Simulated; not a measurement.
# Te2Pt (1T monolayer type, one sheet): testing the settings of optics runs, part 2 of 2

Aim: run 4 optics inputs for Te2Pt (1T monolayer type, one sheet) as typed, and read from each log whether it ends well.

Plane waves, PAW; the settings change from run to run, as each input shows; one sheet in a cell with vacuum, so ε is a mean over the cell's height; no spin-orbit coupling unless a run is so named. Earlier steps stand in the parts before.

**4. Run 3**

input.yaml

```yaml
crystal:
  lattice:
    - [3.9833960596, 0.0, 0.0]
    - [-1.9916980298, 3.4497221809, 0.0]
    - [0.0, 0.0, 30.5265875296]
  atoms:
    - { symbol: Pt, position: [0.0, 0.0, 0.2948249617] }
    - { symbol: Te, position: [0.3333333333, 0.6666666667, 0.3405992394] }
    - { symbol: Te, position: [0.6666666667, 0.3333333333, 0.249050684] }
  periodic: [true, true, false]
kpoints:
  mp_grid: { grid: [6, 6, 1] }
hamiltonian:
  xc: lda
scf:
  occupations: { method: fixed }
output:
  optics:
    e_range: [0, 15]
    de: 0.1
    sigma: 0.15
    scissors: 0.6
    scheme: gaussian
    bands: scf
```

On the command line:

```bash
> dft run input.yaml --threads 4 --pin off --max-ram 5529MiB --backend cpu --events-out ev --progress --plain --runs-dir out
```

Output:

```text
Warning: RAYON_NUM_THREADS=4 ignored (pool sized by the plan → 4); use --threads N
Engine: dft, x86_64-unknown-linux-gnu
Pseudopotentials: kind: paw
Pseudopotential: Pt, paw, valence charge 18, recommended cutoff 420 eV (normal), Pt.paw
Pseudopotential: Te, paw, valence charge 16, recommended cutoff 420 eV (normal), Te.paw
Functional definition: SPW92
  exchange = slater_x
  correlation = pw_c
Crystal: 3 atoms, lattice volume = 419.484 Å³
Basis set: ecut = 420 eV, 8275 PW (Γ)
Bands: 30, of which v1, the nominal top of the filled ones, is band 25 counted from 1 (24 counted from 0)
Symmetry: 12 space group operations
Space group: P-3m1 (ITA 164), of the structure as read, at distance tolerance 7.5e-5 Å
k-points: 7 of 36
Non-local potential: Pt, projectors of the file, l = 0: 3, l = 1: 2, l = 2: 2, l = 3: 1
Non-local potential: Te, projectors of the file, l = 0: 2, l = 1: 2, l = 2: 2, l = 3: 2
PAW form: soft (Blöchl's): semilocal exchange-correlation on the pseudo side does not see the compensation charge
PAW frozen core: Pt, regenerated for the run's functional, and the local potential with it (the file was generated under x = pbe(κ = 0.804, μ = 0.2195149727645171), c = pbe(β = 0.06672455060314922))
PAW frozen core: Te, regenerated for the run's functional, and the local potential with it (the file was generated under x = pbe(κ = 0.804, μ = 0.2195149727645171), c = pbe(β = 0.06672455060314922))
PAW one-centre angular grid: Pt, 590 points (default); XC on 64 Gauss nodes
PAW one-centre angular grid: Te, 590 points (default); XC on 64 Gauss nodes
Initial density: superposition of atomic densities (neutral atoms: chi_scale 0, normalization atom), corrected by the library's trained network
Initial wavefunctions: pseudopotential atomic-orbital guess
Functional: x = slater, c = lda
SCF iter   1: F=—  HF=-25900.188757 eV  |F-HF|=—  |Δ(HF+E_count)|=         —  Δρ=2.74e-3  dr2=2.36e-2  ethr=1.77e-3  ⟨swp⟩=8.1  Hψ=1089  notcnv=0  defer=20
preconditioner: auto → Resta (q_TF=auto, 1.914 Å⁻¹)  ε∞=2.0  [insulator: Δε(μ)=0.967 eV  Ē_g=8.414 eV  n_scr=48 (ndim 8)  ℏωp=8.5 eV  f_vac=0.776  ε∞_Penn≈2.0  vacuum switching on, ρ_ref=5.1e-3 e/Å³]
SCF iter   2: F=—  HF=-25900.182845 eV  |F-HF|=—  |Δ(HF+E_count)|=   5.91e-3  Δρ=1.36e-3  dr2=8.89e-3  ethr=4.71e-5  ⟨swp⟩=4.4  Hψ=569  notcnv=0  defer=21
SCF iter   3: F=—  HF=-25900.182009 eV  |F-HF|=—  |Δ(HF+E_count)|=   8.36e-4  Δρ=8.65e-4  dr2=3.84e-3  ethr=1.78e-5  ⟨swp⟩=4.6  Hψ=448  notcnv=0  defer=21
SCF iter   4: F=—  HF=-25900.181436 eV  |F-HF|=—  |Δ(HF+E_count)|=   5.73e-4  Δρ=2.07e-4  dr2=1.33e-4  ethr=7.67e-6  ⟨swp⟩=3.0  Hψ=332  notcnv=0  defer=21
SCF iter   5: F=—  HF=-25900.181422 eV  |F-HF|=—  |Δ(HF+E_count)|=   1.45e-5  Δρ=5.82e-5  dr2=1.59e-5  ethr=2.66e-7  ⟨swp⟩=3.4  Hψ=382  notcnv=0  defer=21
SCF iter   6: F=—  HF=-25900.181425 eV  |F-HF|=—  |Δ(HF+E_count)|=   3.12e-6  Δρ=1.75e-5  dr2=2.17e-6  ethr=3.17e-8  ⟨swp⟩=3.7  Hψ=459  notcnv=0  defer=21
SCF iter   7: F=—  HF=-25900.181533 eV  |F-HF|=—  |Δ(HF+E_count)|=   1.08e-4  Δρ=9.74e-6  dr2=6.71e-7  ethr=4.35e-9  ⟨swp⟩=1.4  Hψ=245  notcnv=0  defer=21
SCF iter   8: F=—  HF=-25900.181533 eV  |F-HF|=—  |Δ(HF+E_count)|=   1.03e-7  Δρ=2.84e-6  dr2=6.19e-8  ethr=1.34e-9  ⟨swp⟩=2.4  Hψ=290  notcnv=0  defer=21
SCF iter   9: F=—  HF=-25900.181533 eV  |F-HF|=—  |Δ(HF+E_count)|=   8.33e-9  Δρ=4.21e-7  dr2=7.24e-10  ethr=1.24e-10  ⟨swp⟩=3.0  Hψ=404  notcnv=0  defer=21
SCF iter  10: F=—  HF=-25900.181533 eV  |F-HF|=—  |Δ(HF+E_count)|=  4.11e-10  Δρ=3.79e-8  dr2=1.10e-11  ethr=1.45e-12  ⟨swp⟩=4.0  Hψ=473  notcnv=0  defer=21
SCF iter  11: F=-25900.181533 eV  HF=-25900.181533 eV  |F-HF|=7.28e-12  |Δ(HF+E_count)|=  4.00e-11  Δρ=1.29e-8  dr2=1.23e-12  ethr=1.00e-12  ⟨swp⟩=20.7  Hψ=1218  notcnv=0
SCF 1 converged in 11 iterations: F = -25900.181533 eV  dr2 = 1.23e-12
Optics k sum: 0 of 7 k-points
[...]
NSCF: frozen V_eff on 1 k-points
NSCF: frozen V_eff on 1 k-points
NSCF: frozen V_eff on 1 k-points
SCF converged after 11 iterations
Free energy (F): -25900.181533 eV
Harris-Foulkes:  -25900.181533 eV  (|F-HF|=7.28e-12)
Internal energy: -25900.181533 eV  (E = F + TS)
E sigma→0 (E₀):  -25900.181533 eV
Fermi energy:    -4.963257 eV
--- Per-component energies (eV) ---
  E_band       = -1605.526782
  E_kinetic    = 1002.265252
  E_local      = -106940.306590  (includes V_loc(G=0)·N_el)
  E_nonlocal   = -403.438782
  E_hartree    = 53154.802392
  E_xc         = -507.924346
  E_vxc        = -512.292968  (∫ρ·V_xc dr)
  E_paw        = -18198.372187  (= ΣΔE_a)
  E_vpaw       = -1061.358395  (= ΣTr[D̂ρ^β])
  E_aug_tail   = -0.000214  (compensation charges beyond the density's cutoff)
  E_ewald      = 45990.971751
  E_core_change = 1.821192  (= ΣΔE_core)
  E_smearing   = -0.000000  (= −TS)
  E_closure    = -0.000000  (closes the sum)
  Σ components = -25900.181533   (vs F -25900.181533, Δ=0.00e0)
--- Band table (eV; the first three rows and the last of 7) ---
  k-point 0: bands = ["-103.9129", "-58.0441", "-58.0441", "-57.9924", "-41.7758", "-41.7758", "-41.7740", "-41.7740", "-41.7449", "-41.7449", "-41.7348", "-41.7348", "-41.7262", "-41.7259", "-17.9559", "-15.9971", "-10.1470", "-10.1003", "-10.1003", "-8.3421", "-8.3421", "-6.9461", "-5.7233", "-4.9633", "-4.9633", "-2.6100", "-2.6100", "-1.1573 (-1.1574°)", "-0.8783", "-0.2503"]
  k-point 1: bands = ["-103.9129", "-58.0450", "-58.0443", "-57.9923", "-41.7752", "-41.7747", "-41.7747", "-41.7731", "-41.7445", "-41.7440", "-41.7365", "-41.7351", "-41.7254", "-41.7253", "-17.6588", "-15.9844", "-10.1652", "-9.9673", "-9.8909", "-8.6622", "-8.4491", "-7.4450", "-5.7361", "-5.3220", "-5.2565", "-4.0358", "-2.9218", "-0.4440", "-0.3738", "-0.2254"]
  k-point 2: bands = ["-103.9129", "-58.0469", "-58.0449", "-57.9921", "-41.7761", "-41.7738", "-41.7726", "-41.7713", "-41.7436", "-41.7436", "-41.7386", "-41.7356", "-41.7240", "-41.7238", "-16.9030", "-15.9947", "-10.4618", "-9.7673", "-9.7214", "-9.0857", "-8.3797", "-7.8509", "-6.9540", "-6.2339", "-5.9856", "-3.8112", "-2.9772", "-1.6308", "0.2649", "0.5943"]
  k-point 6: bands = ["-103.9128", "-58.0468", "-58.0468", "-57.9920", "-41.7742", "-41.7728", "-41.7728", "-41.7706", "-41.7466", "-41.7408", "-41.7408", "-41.7349", "-41.7229", "-41.7229", "-16.0658", "-16.0658", "-10.6487", "-10.0142", "-10.0142", "-8.7046", "-8.7046", "-8.0983", "-7.5541", "-6.6478", "-6.6478", "-3.9626", "-3.9626", "-0.6526", "1.5528", "1.5528"]
  ° read free of the cell's end (the report's vacuum.weakly_bound_levels)
```

Wall time 6 s (4 threads of Intel Xeon 6975P-C (Granite Rapids), shared host); peak memory 0.98 GiB.

From the head of optics.tsv:

```
# eps_inf(xx yy zz) = 4.863569 4.863569 2.348832
# eps_inf_bands = summed_by_request
# eps_inf_summed_bands(xx yy zz) = 4.863569 4.863569 2.348832
# eps2_relative_error = 0.0053
# eps_inf_relative_error = 0.0037
# f_sum_n_eff(xx yy zz) = 12.358704 12.358704 10.453223 of n_electrons = 50.000000
# n_bands = 30
# valid_up_to_ev = 4.862941
# least_direct_gap_ev = 1.220666e0 at k(fractional) = 0.000000 0.166667 0.000000, k_point = 1, channel = 0, bands = 24 25 (counted from 0)
```

The dielectric function from optics.tsv (yy equals xx), one row in 3 (narrow peaks fall between the rows), cut at 4.8 eV, above which the bands summed leave lines out:

```csv
E (eV),ε₂ xx,ε₂ zz,ε₁ xx,ε₁ zz
1.10,0.00,0.00,6.15,2.50
1.40,0.09,0.00,8.13,2.63
1.70,6.25,0.06,11.56,2.89
2.00,10.94,0.35,2.42,3.12
2.30,5.53,0.83,-0.15,3.52
2.60,3.61,1.50,0.46,3.38
2.90,4.27,2.81,0.82,2.17
3.20,3.59,1.44,-0.16,1.52
3.50,2.10,1.31,-0.34,1.84
3.80,1.89,1.51,0.48,1.90
4.10,2.26,1.86,-0.15,1.12
4.40,1.03,0.85,0.26,1.08
4.70,0.83,0.47,0.86,1.52
```

Tallest peaks of ε₂ in the range shown (mean of the periodic axes): 11.4 at 1.90 eV, 4.3 at 2.90 eV, 2.4 at 4.00 eV.

**5. Run 4**

Changes to input.yaml since step 4:

```diff
@@ -13,3 +13,3 @@
 hamiltonian:
-  xc: lda
+  xc: pbesol
 scf:
@@ -18,7 +18,7 @@
   optics:
-    e_range: [0, 15]
+    e_range: [0, 10]
     de: 0.1
-    sigma: 0.15
-    scissors: 0.6
-    scheme: gaussian
+    sigma: 0.03
+    scissors: 0
+    scheme: fermi_dirac
     bands: scf
```

On the command line:

```bash
> dft run input.yaml --threads 4 --pin off --max-ram 5529MiB --backend cpu --events-out ev --progress --plain --runs-dir out
```

Output:

```text
Warning: RAYON_NUM_THREADS=4 ignored (pool sized by the plan → 4); use --threads N
[... 7 set-up lines as earlier in the session ...]
Crystal: 3 atoms, lattice volume = 419.484 Å³
Basis set: ecut = 420 eV, 8275 PW (Γ)
Bands: 30, of which v1, the nominal top of the filled ones, is band 25 counted from 1 (24 counted from 0)
[... 2 set-up lines as earlier in the session ...]
k-points: 7 of 36
[... 10 set-up lines as earlier in the session ...]
SCF iter   1: F=—  HF=-26187.775886 eV  |F-HF|=—  |Δ(HF+E_count)|=         —  Δρ=2.22e-3  dr2=2.27e-2  ethr=1.77e-3  ⟨swp⟩=8.0  Hψ=1067  notcnv=0  defer=20
preconditioner: auto → Resta (q_TF=auto, 1.914 Å⁻¹)  ε∞=2.0  [insulator: Δε(μ)=0.982 eV  Ē_g=8.414 eV  n_scr=48 (ndim 8)  ℏωp=8.5 eV  f_vac=0.776  ε∞_Penn≈2.0  vacuum switching on, ρ_ref=5.1e-3 e/Å³]
SCF iter   2: F=—  HF=-26187.771481 eV  |F-HF|=—  |Δ(HF+E_count)|=   4.41e-3  Δρ=1.25e-3  dr2=1.32e-2  ethr=4.54e-5  ⟨swp⟩=3.9  Hψ=545  notcnv=0  defer=21
SCF iter   3: F=—  HF=-26187.769708 eV  |F-HF|=—  |Δ(HF+E_count)|=   1.77e-3  Δρ=5.66e-4  dr2=1.03e-3  ethr=2.64e-5  ⟨swp⟩=3.4  Hψ=344  notcnv=0  defer=21
SCF iter   4: F=—  HF=-26187.769752 eV  |F-HF|=—  |Δ(HF+E_count)|=   4.42e-5  Δρ=1.74e-4  dr2=6.08e-5  ethr=2.07e-6  ⟨swp⟩=3.1  Hψ=370  notcnv=0  defer=21
SCF iter   5: F=—  HF=-26187.769824 eV  |F-HF|=—  |Δ(HF+E_count)|=   7.21e-5  Δρ=4.51e-5  dr2=5.55e-6  ethr=1.22e-7  ⟨swp⟩=3.6  Hψ=442  notcnv=0  defer=21
SCF iter   6: F=—  HF=-26187.769820 eV  |F-HF|=—  |Δ(HF+E_count)|=   4.59e-6  Δρ=7.07e-6  dr2=1.56e-7  ethr=1.11e-8  ⟨swp⟩=2.9  Hψ=342  notcnv=0  defer=21
SCF iter   7: F=—  HF=-26187.769926 eV  |F-HF|=—  |Δ(HF+E_count)|=   1.06e-4  Δρ=1.24e-6  dr2=9.47e-9  ethr=3.13e-10  ⟨swp⟩=3.4  Hψ=466  notcnv=0  defer=21
SCF iter   8: F=—  HF=-26187.769926 eV  |F-HF|=—  |Δ(HF+E_count)|=   8.42e-9  Δρ=3.22e-7  dr2=6.57e-10  ethr=1.89e-11  ⟨swp⟩=3.6  Hψ=449  notcnv=0  defer=21
SCF iter   9: F=—  HF=-26187.769926 eV  |F-HF|=—  |Δ(HF+E_count)|=  1.78e-10  Δρ=7.33e-8  dr2=2.61e-11  ethr=1.31e-12  ⟨swp⟩=3.6  Hψ=461  notcnv=0  defer=21
SCF iter  10: F=-26187.769926 eV  HF=-26187.769926 eV  |F-HF|=1.02e-10  |Δ(HF+E_count)|=  7.28e-12  Δρ=1.53e-8  dr2=1.24e-12  ethr=1.00e-12  ⟨swp⟩=21.0  Hψ=1212  notcnv=0
SCF 1 converged in 10 iterations: F = -26187.769926 eV  dr2 = 1.24e-12
Optics k sum: 0 of 7 k-points
[...]
NSCF: frozen V_eff on 1 k-points
NSCF: frozen V_eff on 1 k-points
NSCF: frozen V_eff on 1 k-points
SCF converged after 10 iterations
Free energy (F): -26187.769926 eV
Harris-Foulkes:  -26187.769926 eV  (|F-HF|=1.02e-10)
Internal energy: -26187.769926 eV  (E = F + TS)
E sigma→0 (E₀):  -26187.769926 eV
Fermi energy:    -4.767106 eV
--- Per-component energies (eV) ---
  E_band       = -1596.509896
  E_kinetic    = 1000.137812
  E_local      = -106926.145765  (includes V_loc(G=0)·N_el)
  E_nonlocal   = -413.622535
  E_hartree    = 53153.333651
  E_xc         = -507.081566
  E_vxc        = -510.715988  (∫ρ·V_xc dr)
  E_paw        = -18486.399709  (= ΣΔE_a)
  E_vpaw       = -1052.830401  (= ΣTr[D̂ρ^β])
  E_aug_tail   = -0.000177  (compensation charges beyond the density's cutoff)
  E_ewald      = 45990.971751
  E_core_change = 1.036612  (= ΣΔE_core)
  E_smearing   = -0.000000  (= −TS)
  E_closure    = 0.000000  (closes the sum)
  Σ components = -26187.769926   (vs F -26187.769926, Δ=0.00e0)
--- Band table (eV; the first three rows and the last of 7) ---
  k-point 0: bands = ["-103.6516", "-57.8449", "-57.8449", "-57.7951", "-41.6224", "-41.6224", "-41.6206", "-41.6206", "-41.5898", "-41.5898", "-41.5798", "-41.5798", "-41.5708", "-41.5705", "-17.7351", "-15.7496", "-9.9737", "-9.9175", "-9.9175", "-8.1684", "-8.1684", "-6.7589", "-5.5036", "-4.7671", "-4.7671", "-2.4049", "-2.4049", "-0.9088 (-0.9092°)", "-0.7283", "-0.1600"]
  k-point 1: bands = ["-103.6516", "-57.8458", "-57.8452", "-57.7951", "-41.6218", "-41.6213", "-41.6213", "-41.6198", "-41.5894", "-41.5889", "-41.5815", "-41.5801", "-41.5699", "-41.5699", "-17.4355", "-15.7362", "-9.9857", "-9.7823", "-9.7175", "-8.4848", "-8.2764", "-7.2564", "-5.5413", "-5.1168", "-5.0663", "-3.8210", "-2.7180", "-0.2647", "-0.1933", "-0.0929"]
  k-point 2: bands = ["-103.6516", "-57.8477", "-57.8457", "-57.7949", "-41.6227", "-41.6205", "-41.6192", "-41.6179", "-41.5886", "-41.5886", "-41.5836", "-41.5806", "-41.5686", "-41.5684", "-16.6715", "-15.7462", "-10.2876", "-9.5786", "-9.5355", "-8.9160", "-8.2077", "-7.6679", "-6.7731", "-6.0527", "-5.7966", "-3.5869", "-2.7723", "-1.4089", "0.4720", "0.7722"]
  k-point 6: bands = ["-103.6516", "-57.8476", "-57.8476", "-57.7948", "-41.6208", "-41.6194", "-41.6194", "-41.6172", "-41.5916", "-41.5857", "-41.5857", "-41.5798", "-41.5675", "-41.5675", "-15.8194", "-15.8194", "-10.4684", "-9.8440", "-9.8440", "-8.5174", "-8.5174", "-7.9262", "-7.3747", "-6.4724", "-6.4724", "-3.7533", "-3.7533", "-0.4162", "1.7946", "1.7946"]
  ° read free of the cell's end (the report's vacuum.weakly_bound_levels)
```

Run time: 7 s. Hardware: 4 threads of Intel Xeon 6975P-C (Granite Rapids), shared host; peak memory 0.93 GiB.

From the head of optics.tsv:

```
# eps_inf(xx yy zz) = 5.954260 5.954260 2.557887
# eps_inf_bands = summed_by_request
# eps_inf_summed_bands(xx yy zz) = 5.954260 5.954260 2.557887
# eps2_relative_error = 0.0055
# eps_inf_relative_error = 0.0037
# f_sum_n_eff(xx yy zz) = 12.266270 12.266270 10.325217 of n_electrons = 50.000000
# n_bands = 30
# valid_up_to_ev = 4.307105
# least_direct_gap_ev = 1.245329e0 at k(fractional) = 0.000000 0.166667 0.000000, k_point = 1, channel = 0, bands = 24 25 (counted from 0)
```

The dielectric function from optics.tsv (yy equals xx), one row in 3 (narrow peaks fall between the rows), cut at 4.3 eV, above which the bands summed leave lines out:

```csv
E (eV),ε₂ xx,ε₂ zz,ε₁ xx,ε₁ zz
0.70,0.00,0.00,7.24,2.67
1.00,0.62,0.00,11.41,2.84
1.30,11.31,0.21,9.16,3.22
1.60,6.66,0.37,-0.03,3.40
1.90,4.29,1.43,0.42,3.43
2.20,3.64,2.58,1.96,3.67
2.50,3.51,1.65,0.14,1.44
2.80,2.58,1.23,-0.64,1.81
3.10,1.74,1.36,0.37,1.92
3.40,2.18,1.75,0.92,1.95
3.70,1.10,1.06,-0.12,0.88
4.00,1.03,0.67,0.65,1.34
4.30,0.81,0.27,1.67,2.15
```

Tallest peaks of ε₂ in the range shown (mean of the periodic axes): 12.9 at 1.40 eV, 4.8 at 2.30 eV, 3.8 at 2.70 eV.

**6. Summary**

What follows sums up all 2 parts.

| run | settings | ended | result | fault | time |
| --- | --- | --- | --- | --- | --- |
| 1 | PBEsol, 6×6×1, gaussian width 0.4 eV, scissors 2.5 eV | converged | ε∞ 3.26 (xx, yy), 1.99 (zz); tallest peak of ε₂: no peak | the energy step is wider than the whole range | 7.9 s |
| 2 | r2SCAN, 6×6×1, fermi-dirac width 0.05 eV, scissors 2.5 eV | converged | ε∞ 3.31 (xx, yy), 2.08 (zz); tallest peak of ε₂: 26.9 at 4.00 eV |  | 14 s |
| 3 | LDA, 6×6×1, gaussian width 0.15 eV, scissors 0.6 eV | converged | ε∞ 4.86 (xx, yy), 2.35 (zz); tallest peak of ε₂: 11.4 at 1.90 eV (complete to 4.8 eV) |  | 6 s |
| 4 | PBEsol, 6×6×1, fermi-dirac width 0.03 eV, scissors 0 eV | converged | ε∞ 5.95 (xx, yy), 2.56 (zz); tallest peak of ε₂: 12.9 at 1.40 eV (complete to 4.3 eV) |  | 7 s |

In words: 4 converged. Among the runs without a faulty setting ε∞ spans 3.31 (r2SCAN, scissors 2.5 eV) to 5.95 (PBEsol, scissors 0 eV); the bands summed and other settings may differ too, as the inputs show. For a sheet, ε refers to the whole height of the cell: in the plane ε − 1 falls as one over that height. These numbers test the settings; they aren't properties of the solid.
